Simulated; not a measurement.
# LuNb6H: from a guess to a relaxed structure

The task: take a trial cell of LuNb6H to zero force and stress.

Computed with an electronic-structure code (DFT PBE, scalar-relativistic, plane waves, PAW, unless a step's input says otherwise).

## Step 1: Starting point

The structure is cubic, space group Pm-3m (No. 221). The conventional cell has a = 5.001 Å, b = 5.001 Å, c = 5.001 Å, α = 90.00°, β = 90.00°, γ = 90.00°. Around Lu (site symmetry m-3m) lie 6 Nb at 2.50 Å. Around Nb (site symmetry 4/mmm) lie 2 Lu at 2.50 Å and 4 Nb at 2.50 Å. Nb (site symmetry 4/mmm) is surrounded by 4 Nb at 2.50 Å and 2 H at 2.50 Å. Around H (site symmetry m-3m) lie 6 Nb at 2.50 Å.

Structure file:

```cif
data_structure
_symmetry_space_group_name_H-M 'P 1'
_symmetry_Int_Tables_number 1
_cell_length_a 5.0014
_cell_length_b 5.0014
_cell_length_c 5.0014
_cell_angle_alpha 90.000
_cell_angle_beta 90.000
_cell_angle_gamma 90.000
_cell_volume 125.10
loop_
_atom_site_label
_atom_site_type_symbol
_atom_site_fract_x
_atom_site_fract_y
_atom_site_fract_z
_atom_site_occupancy
Lu1 Lu 0.50000 0.50000 0.50000 1
Nb1 Nb 0.00000 0.50000 0.50000 1
Nb2 Nb 0.50000 0.00000 0.50000 1
Nb3 Nb 0.50000 0.50000 0.00000 1
Nb4 Nb 0.50000 0.00000 0.00000 1
Nb5 Nb 0.00000 0.50000 0.00000 1
Nb6 Nb 0.00000 0.00000 0.50000 1
H1 H 0.00000 0.00000 0.00000 1
```

The cell is invented: random cell by space group and Wyckoff sites (Pm-3m, No. 221). Its size is a rough estimate.

## Step 2: Probe: one point on a coarse mesh

Contents of input.yaml:

```yaml
crystal:
  lattice:
    - [5.00137761, 0.0, 0.0]
    - [0.0, 5.00137761, 0.0]
    - [0.0, 0.0, 5.00137761]
  atoms:
    - { symbol: Lu, position: [0.5, 0.5, 0.5] }
    - { symbol: Nb, position: [0.0, 0.5, 0.5] }
    - { symbol: Nb, position: [0.5, 0.0, 0.5] }
    - { symbol: Nb, position: [0.5, 0.5, 0.0] }
    - { symbol: Nb, position: [0.5, 0.0, 0.0] }
    - { symbol: Nb, position: [0.0, 0.5, 0.0] }
    - { symbol: Nb, position: [0.0, 0.0, 0.5] }
    - { symbol: H, position: [0.0, 0.0, 0.0] }
basis:
  ecutwfc: 420
kpoints:
  mp_grid: { grid: [4, 4, 4] }
hamiltonian:
  xc: pbe
scf:
  occupations: { method: gaussian, width: 0.1 }
  lower_state_search: "off"
output:
  forces: true
  stress: true
  eigenvalues: true
```

Command:

```sh
> dft run input.yaml --threads 1 --pin off --max-ram 2560MiB --backend cpu --events-out ev --progress --plain --runs-dir out
```

Log, shortened:

```text
[...]
SCF converged after 10 iterations
Free energy (F): -42050.137651 eV
[...]
E sigma→0 (E₀):  -42050.120688 eV
Entropy (-TS):   -0.033925 eV (-4.241 meV/atom)
Fermi energy:    19.123109 eV
[...]
--- Forces (eV/Å), atoms counted from 1 ---
  atom   1  Lu     0.00000000    -0.00000000     0.00000000
  atom   2  Nb     0.00000000    -0.00000000     0.00000000
  atom   3  Nb    -0.00000000    -0.00000000     0.00000000
  atom   4  Nb     0.00000000    -0.00000000     0.00000000
  atom   5  Nb    -0.00000000    -0.00000000     0.00000000
  atom   6  Nb     0.00000000     0.00000000     0.00000000
  atom   7  Nb     0.00000000     0.00000000     0.00000000
  atom   8  H     -0.00000000     0.00000000     0.00000000
[...]
--- Stress (GPa, compression-positive) ---
       33.203395      -0.000000       0.000000
        0.000000      33.203395       0.000000
        0.000000       0.000000      33.203395
  P = ⅓ Tr σ = 33.2034 GPa (332.034 kbar)
--- Band table (eV; the first three rows and the last of 10) ---
[...]
```

Wall time 16 s (1 thread of Intel Xeon at 2.50GHz (Skylake/Cascade Lake), shared host); peak memory 0.45 GiB.

The probe gives pressure 33.2 GPa, largest force 0.00 eV/Å, gap on this mesh none (metal). A cheap, loose relaxation comes first.

[end of part 1 of 4]
